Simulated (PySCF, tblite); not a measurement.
# C4H9Al2Cl2F: geometry, infrared bands and NMR shifts

Wanted: the infrared bands and NMR shifts of C4H9Al2Cl2F (`[F][Al@H-]1[Cl+][Al@@H-]([CH2]C2CC2)[Cl+]1`), by calculation.

Computed with tblite 0.8.0 and PySCF 2.14.0, with density-fitted response routines of our own, on a single molecule in the gas phase. Atoms count from 0, in the outputs and in this text.

### 1 The starting structure

18 atoms, charge 0, multiplicity 1; geometry from: force field or distance geometry start.

Bonds of the start (Å): F0–Al1 1.77, Al1–Cl2 2.24, Cl2–Al3 2.22, Al3–C4 1.96, C4–C5 1.51, C5–C6 1.49, C6–C7 1.51, Al3–Cl8 2.23, Cl8–Al1 2.23, C7–C5 1.50, Al1–H9 1.58, Al3–H10 1.59, C4–H11 1.10, C4–H12 1.12, C5–H13 1.12, C6–H14 1.10, C6–H15 1.13, C7–H16 1.12, C7–H17 1.12.

### 2 Optimising the geometry with GFN2-xTB

What the job is given:

```
{"job": {"kind": "relax", "xc": "GFN2-xTB", "basis": "xTB"}, "charge": 0, "multiplicity": 1}
F      3.536200     1.592900    -1.720000
Al     3.611300     0.049300    -0.857300
Cl     2.873700     0.242600     1.244600
Al     0.904800    -0.384800     0.431500
C     -0.309200     1.053800    -0.121200
C     -1.649400     0.576700    -0.617000
C     -2.471600    -0.192100     0.358800
C     -1.882700    -0.888700    -0.838500
Cl     1.908800    -1.302800    -1.334100
H      4.993900    -0.699400    -0.993500
H      0.202100    -1.442400     1.392300
H     -0.418800     1.801000     0.674600
H      0.196300     1.583100    -0.969900
H     -2.186600     1.262400    -1.313800
H     -2.079500    -0.530700     1.333900
H     -3.567500     0.086600     0.351500
H     -2.632600    -1.200200    -1.609000
H     -1.037900    -1.601000    -0.689500
```

Launch:

```sh
$ OMP_NUM_THREADS=1 python probes_run.py task.json out
```

The driver reads the jobs from task.json and runs them one after another.

The log of the run:

```text
step      E/eV     max force
  0    -798.84684    2.027
  1    -799.08315    1.376
  2    -799.24175    1.089
  3    -799.28541    0.603
  4    -799.33982    0.595
  5    -799.36552    0.520
  6    -799.39734    0.428
  7    -799.41392    0.362
  8    -799.43192    0.322
  9    -799.44967    0.407
 10    -799.46627    0.362
 11    -799.47744    0.243
 12    -799.48620    0.207
 13    -799.49542    0.347
 14    -799.50674    0.416
 15    -799.51654    0.279
 16    -799.52242    0.186
 17    -799.52628    0.139
 18    -799.52969    0.178
 19    -799.53283    0.153
 20    -799.53583    0.148
 21    -799.53861    0.148
 22    -799.54116    0.152
 23    -799.54326    0.121
 24    -799.54476    0.081
 25    -799.54610    0.085
 26    -799.54756    0.132
 27    -799.54913    0.152
 28    -799.55079    0.123
 29    -799.55244    0.125
 30    -799.55394    0.091
 31    -799.55536    0.115
 32    -799.55680    0.112
 33    -799.55828    0.102
 34    -799.56000    0.120
 35    -799.56212    0.145
 36    -799.56464    0.187
 37    -799.56746    0.180
 38    -799.57019    0.115
 39    -799.57239    0.095
 40    -799.57427    0.101
 41    -799.57663    0.135
 42    -799.58036    0.140
 43    -799.58603    0.165
 44    -799.59195    0.167
 45    -799.59600    0.249
 46    -799.58997    0.525
 47    -799.60289    0.172
 48    -799.60562    0.129
 49    -799.61504    0.122
 50    -799.61731    0.115
 51    -799.62167    0.145
 52    -799.62442    0.128
 53    -799.62913    0.174
 54    -799.63164    0.155
 55    -799.63462    0.105
 56    -799.63649    0.103
 57    -799.63795    0.086
 58    -799.63911    0.093
 59    -799.64038    0.083
 60    -799.64178    0.102
 61    -799.64318    0.087
 62    -799.64430    0.069
 63    -799.64515    0.067
 64    -799.64589    0.061
 65    -799.64676    0.072
 66    -799.64762    0.078
 67    -799.64837    0.067
 68    -799.64899    0.054
 69    -799.64951    0.047
 70    -799.64993    0.038
 71    -799.65029    0.037
 72    -799.65065    0.049
 73    -799.65103    0.046
 74    -799.65138    0.049
 75    -799.65173    0.050
 76    -799.65205    0.038
 77    -799.65237    0.045
 78    -799.65262    0.032
 79    -799.65282    0.030
 80    -799.65299    0.023
 81    -799.65314    0.025
 82    -799.65327    0.026
 83    -799.65340    0.030
 84    -799.65356    0.029
 85    -799.65375    0.033
 86    -799.65393    0.030
 87    -799.65405    0.026
 88    -799.65414    0.026
 89    -799.65425    0.028
 90    -799.65446    0.044
 91    -799.65477    0.055
 92    -799.65510    0.046
 93    -799.65534    0.029
 94    -799.65551    0.030
 95    -799.65565    0.029
 96    -799.65580    0.029
 97    -799.65593    0.027
 98    -799.65605    0.028
 99    -799.65619    0.029
100    -799.65632    0.026
101    -799.65642    0.027
102    -799.65649    0.027
103    -799.65654    0.026
104    -799.65662    0.025
105    -799.65673    0.029
106    -799.65686    0.024
107    -799.65695    0.019
108    -799.65701    0.016
109    -799.65706    0.017
110    -799.65712    0.017
111    -799.65719    0.015
112    -799.65724    0.014
113    -799.65728    0.014
114    -799.65733    0.017
115    -799.65738    0.015
116    -799.65744    0.014
117    -799.65749    0.015
118    -799.65753    0.019
119    -799.65758    0.020
120    -799.65764    0.017
121    -799.65772    0.019
122    -799.65780    0.017
123    -799.65786    0.017
124    -799.65791    0.020
125    -799.65795    0.017
126    -799.65800    0.016
127    -799.65805    0.014
128    -799.65808    0.010
129    -799.65810    0.010
130    -799.65812    0.012
131    -799.65816    0.014
132    -799.65820    0.014
133    -799.65824    0.010
134    -799.65826    0.009
```

Relaxation path: (not every step is listed)

| step | energy from step 0 (eV) | largest force (eV/Å) |
| --- | --- | --- |
| 0 | 0.0000 | 2.0271 |
| 1 | -0.2363 | 1.3763 |
| 2 | -0.3949 | 1.0889 |
| 3 | -0.4386 | 0.6026 |
| 4 | -0.4930 | 0.5946 |
| 5 | -0.5187 | 0.5202 |
| 6 | -0.5505 | 0.4279 |
| 7 | -0.5671 | 0.3624 |
| 8 | -0.5851 | 0.3216 |
| 20 | -0.6890 | 0.1481 |
| 32 | -0.7100 | 0.1122 |
| 44 | -0.7451 | 0.1666 |
| 56 | -0.7896 | 0.1028 |
| 68 | -0.8021 | 0.0539 |
| 80 | -0.8062 | 0.0228 |
| 92 | -0.8083 | 0.0457 |
| 104 | -0.8098 | 0.0255 |
| 116 | -0.8106 | 0.0143 |
| 128 | -0.8112 | 0.0104 |
| 129 | -0.8113 | 0.0103 |
| 130 | -0.8113 | 0.0123 |
| 131 | -0.8113 | 0.0145 |
| 132 | -0.8114 | 0.0144 |
| 133 | -0.8114 | 0.0103 |
| 134 | -0.8114 | 0.0086 |

Close pairs (by a distance rule), those that changed most:

| bond | before (Å) | after (Å) | change (Å) |
| --- | --- | --- | --- |
| F0–Al1 | 1.770 | 1.647 | -0.123 |
| Al1–H9 | 1.578 | 1.513 | -0.065 |
| Al1–Cl2 | 2.236 | 2.179 | -0.057 |
| C6–H15 | 1.131 | 1.079 | -0.052 |
| Al3–H10 | 1.592 | 1.545 | -0.048 |
| Al1–Cl8 | 2.226 | 2.179 | -0.047 |
| C7–H16 | 1.119 | 1.079 | -0.041 |
| Al3–C4 | 1.962 | 1.996 | +0.034 |

The next job starts from the end point, and lists it.

### 3 Infrared spectrum with GFN2-xTB

What the job is given:

```
{"job": {"kind": "ir", "xc": "GFN2-xTB", "basis": "xTB"}, "charge": 0, "multiplicity": 1}
F      4.650644     1.011150    -1.424321
Al     3.754806    -0.125929    -0.637916
Cl     2.570558     0.703720     0.991643
Al     0.759488    -0.177334     0.076208
C     -0.535970     1.275050    -0.368073
C     -1.900214     0.621927    -0.483148
C     -2.262412    -0.400158     0.544480
C     -1.944862    -0.826798    -0.852212
Cl     1.955380    -0.703488    -1.722203
H      4.431796    -1.386930    -0.147202
H      0.657540    -1.521815     0.829568
H     -0.599362     2.079988     0.381367
H     -0.316972     1.798167    -1.314276
H     -2.701466     1.252509    -0.856504
H     -1.522208    -0.601448     1.310093
H     -3.282439    -0.474554     0.888409
H     -2.738872    -1.202676    -1.478259
H     -0.984195    -1.315063    -1.014070
```

The log of the run:

```text
mode    cm-1     km/mol
  1      30.2      0.73
  2      36.9      0.06
  3      82.3      0.19
  4     102.8      0.52
  5     111.4      5.70
  6     133.0      0.25
  7     149.1     13.52
  8     159.2      2.48
  9     200.9      5.69
 10     255.1      3.49
 11     316.0      2.75
 12     335.1     74.14
 13     350.5     46.93
 14     371.2     34.34
 15     421.1     40.38
 16     519.3      6.34
 17     545.9     46.39
 18     615.3    219.38
 19     622.3    238.42
 20     627.7    240.35
 21     694.7    338.63
 22     787.6    163.94
 23     795.1      9.12
 24     847.1      0.31
 25     851.2      1.48
 26     952.1     10.91
 27    1004.1     16.60
 28    1048.1      3.62
 29    1063.3      0.58
 30    1086.9      0.36
 31    1090.8      0.71
 32    1134.7      0.06
 33    1145.1      0.57
 34    1210.5     37.47
 35    1244.0      0.16
 36    1367.2      1.59
 37    1412.5      1.15
 38    1449.3      8.01
 39    1478.5     13.03
 40    1784.1    179.02
 41    1952.5    157.52
 42    2833.6     31.98
 43    2865.0     29.49
 44    2948.9     68.43
 45    3003.5     53.21
 46    3030.0     49.47
 47    3089.8     15.71
 48    3100.2     67.14
```

The strongest bands and the atoms that carry them (share of the mass-weighted mode):

| cm⁻¹ | km/mol | atoms |
| --- | --- | --- |
| 335 | 74.1 | Al3 32 %, Cl2 20 %, Cl8 15 % |
| 615 | 219.4 | H9 84 % |
| 622 | 238.4 | C4 28 %, H10 19 %, H9 18 %, H12 15 % |
| 628 | 240.3 | C4 33 %, Al3 18 %, H10 17 %, H11 13 % |
| 695 | 338.6 | H10 85 % |
| 788 | 163.9 | F0 50 %, Al1 43 % |
| 1784 | 179.0 | H10 96 % |
| 1952 | 157.5 | H9 97 % |

### 4 NMR shieldings: PBE0/pcSseg-1

Same as in step 3 but for these lines:

```diff
@@ -1,2 +1,2 @@
-{"job": {"kind": "ir", "xc": "GFN2-xTB", "basis": "xTB"}, "charge": 0, "multiplicity": 1}
+{"job": {"kind": "nmr", "xc": "PBE0", "basis": "pcSseg-1"}, "charge": 0, "multiplicity": 1}
 F      4.650644     1.011150    -1.424321
```

Level: GIAO PBE0/pcSseg-1 NMR shielding, non-relativistic, gas phase.

The log of the run:

```text
coarse grid: 17512 points
cycle   1  E = -1662.0738048274  dE =  1.108e+00  |g| = 7.288e-01  |ddm| = 3.903e+00
cycle   2  E = -1661.9614333482  dE =  1.124e-01  |g| = 1.128e+00  |ddm| = 1.453e+00
cycle   3  E = -1662.1796417654  dE = -2.182e-01  |g| = 1.006e-01  |ddm| = 8.971e-01
cycle   4  E = -1662.1813980944  dE = -1.756e-03  |g| = 3.788e-02  |ddm| = 1.114e-01
cycle   5  E = -1662.1816908343  dE = -2.927e-04  |g| = 8.517e-03  |ddm| = 3.649e-02
cycle   6  E = -1662.1817070663  dE = -1.623e-05  |g| = 2.370e-03  |ddm| = 1.165e-02
cycle   7  E = -1662.1817082731  dE = -1.207e-06  |g| = 6.794e-04  |ddm| = 2.694e-03
final grid: 152056 points
cycle   8  E = -1662.2373077320  dE = -5.434e-05  |g| = 8.153e-03  |ddm| = 2.644e-02
cycle   9  E = -1662.2373009395  dE =  6.792e-06  |g| = 9.346e-03  |ddm| = 1.533e-02
cycle  10  E = -1662.2373229991  dE = -2.206e-05  |g| = 7.732e-04  |ddm| = 8.999e-03
cycle  11  E = -1662.2373230981  dE = -9.902e-08  |g| = 2.472e-04  |ddm| = 9.363e-04
cycle  12  E = -1662.2373231115  dE = -1.339e-08  |g| = 5.716e-05  |ddm| = 2.443e-04
cycle  13  E = -1662.2373231122  dE = -6.585e-10  |g| = 1.620e-05  |ddm| = 6.504e-05
converged SCF energy = -1662.2373231122

GIAO shielding tensors (ppm)
atom      isotropic    diamagn.    paramagn.     s11        s22        s33       span
  0 F      341.399     465.211    -123.812    276.805    332.083    415.310    138.505
  1 Al     463.986     793.122    -329.135    411.405    448.606    531.947    120.542
  2 Cl     895.882    1151.363    -255.481    815.738    889.352    982.557    166.819
  3 Al     416.247     795.980    -379.733    346.615    365.389    536.738    190.123
  4 C      158.174     249.132     -90.958    135.588    153.366    185.567     49.979
  5 C      176.677     252.250     -75.573    147.000    162.358    220.673     73.673
  6 C      176.654     255.052     -78.398    140.608    174.445    214.910     74.302
  7 C      172.484     255.450     -82.966    132.342    171.588    213.523     81.181
  8 Cl     887.300    1151.773    -264.472    813.738    888.270    959.894    146.156
  9 H       27.681      28.055      -0.374     23.805     24.596     34.642     10.837
 10 H       27.243      29.841      -2.598     22.575     27.446     31.707      9.131
 11 H       30.160      30.914      -0.753     24.932     29.518     36.031     11.099
 12 H       29.953      31.081      -1.129     25.535     29.043     35.281      9.746
 13 H       30.695      31.038      -0.344     23.117     27.405     41.561     18.444
 14 H       31.645      31.701      -0.056     24.630     31.332     38.975     14.345
 15 H       30.905      30.317       0.589     24.632     26.270     41.813     17.181
 16 H       30.672      30.518       0.154     24.264     26.418     41.334     17.071
 17 H       32.433      32.409       0.024     24.903     31.380     41.016     16.112
```

Wall time 87 s (1 thread of Arm Neoverse V1, shared host); peak memory 0.94 GiB.

Shifts follow as δ = σ(reference) − σ, with reference shieldings (ppm) from runs at the same level and on the same kind of geometry: ¹H TMS 31.72, ¹³C TMS 186.9, ¹⁹F CFCl3 170.9, ²⁷Al AlH4- 490.0, ³⁵Cl HCl 950. The references are single molecules in the gas phase, so shifts against H2O, NH3, PH3, H3PO4 or CFCl3 are not on the usual liquid scales and can be off by tens of ppm. Shifts against hydride references such as AlH4− lie on their own scale. Atoms listed in one row are averaged.

| atoms | environment | σ (ppm) | δ (ppm) |
| --- | --- | --- | --- |
| C4 | sp3 CH2 bonded to Al | 158.2 | 28.8 |
| C6, C7 | three-membered-ring carbon | 174.6 | 12.4 |
| C5 | three-membered-ring carbon | 176.7 | 10.2 |
| H10 | hydrogen on an aluminium bonded to C, 2 Cl, in a 4-membered ring | 27.24 | 4.47 |
| H9 | hydrogen on an aluminium bonded to 2 Cl, F, in a 4-membered ring | 27.68 | 4.04 |
| H11, H12 | hydrogen on an sp3 CH2 bonded to Al | 30.06 | 1.66 |
| H13 | hydrogen on a three-membered-ring carbon | 30.69 | 1.02 |
| H15, H16 | hydrogen on a three-membered-ring carbon | 30.79 | 0.93 |
| H14, H17 | hydrogen on a three-membered-ring carbon | 32.04 | -0.32 |
| F0 | fluorine bonded to Al | 341.4 | -170.5 |
| Al3 | aluminium bonded to C, 2 Cl, H, in a 4-membered ring | 416.2 | 73.7 |
| Al1 | aluminium bonded to 2 Cl, F, H, in a 4-membered ring | 464.0 | 26.0 |
| Cl2, Cl8 | chlorine bonded to 2 Al, in a 4-membered ring | 892 | 58 |

Charges from the same density, by scheme (e):

| atoms | Mulliken | IAO | Hirshfeld | ESP fit |
| --- | --- | --- | --- | --- |
| F0 | -0.50 | -0.57 | -0.31 | -0.44 |
| Al1 | 0.99 | 1.02 | 0.45 | 0.92 |
| Cl2, Cl8 | -0.33 | -0.22 | -0.02 | -0.20 |
| Al3 | 0.81 | 0.72 | 0.38 | 0.65 |
| C4 | -0.50 | -0.60 | -0.22 | -0.53 |
| C5 | -0.27 | -0.11 | -0.04 | 0.11 |
| C6, C7 | -0.23 | -0.29 | -0.09 | -0.36 |

Mayer bond orders: F0–Al1 0.90, Al1–Cl2 0.56, Cl2–Al3 0.52, Al3–C4 0.87, C4–C5 1.03, C5–C6 0.94, C6–C7 0.96, Al3–Cl8 0.50, Cl8–Al1 0.56, C7–C5 0.95.

Ring of atoms C5, C6, C7: NICS(0) -44.7, NICS(1) -9.1, NICS(1)zz -26.1 ppm (means of both faces).

In rings of three or four atoms NICS is ruled by the nearby σ bonds, so it says little on aromaticity.

### 5 Outcome

```
                                                                quantity                                    value
                               strongest single infrared mode (GFN2-xTB)                     695 cm⁻¹, 339 km/mol
                                            zero-point energy (GFN2-xTB)                            73.3 kcal/mol
 ¹³C shifts against TMS (PBE0/pcSseg-1, means over atoms taken as alike)                     28.8, 12.4, 10.2 ppm
  ¹H shifts against TMS (PBE0/pcSseg-1, means over atoms taken as alike)  4.47, 4.04, 1.66, 1.02, 0.93, -0.32 ppm
                                ¹⁹F shifts against CFCl3 (PBE0/pcSseg-1)                               -170.5 ppm
                               ²⁷Al shifts against AlH4- (PBE0/pcSseg-1)                           73.7, 26.0 ppm
³⁵Cl shifts against HCl (PBE0/pcSseg-1, means over atoms taken as alike)                                   58 ppm
```

In words: Relaxing lowered the energy by 0.811 eV in 134 steps; the close pair that moved most is F0–Al1, from 1.770 to 1.647 Å. All 48 modes are real, so the xTB geometry is a minimum. The strongest single mode, at 695 cm⁻¹, moves mainly H10. Unscaled tight-binding wavenumbers are off by several per cent, some by more. Its intensities can rank the bands wrongly. At PBE0/pcSseg-1: The largest span, 190 ppm, is at Al3, where the paramagnetic term is -380 ppm.
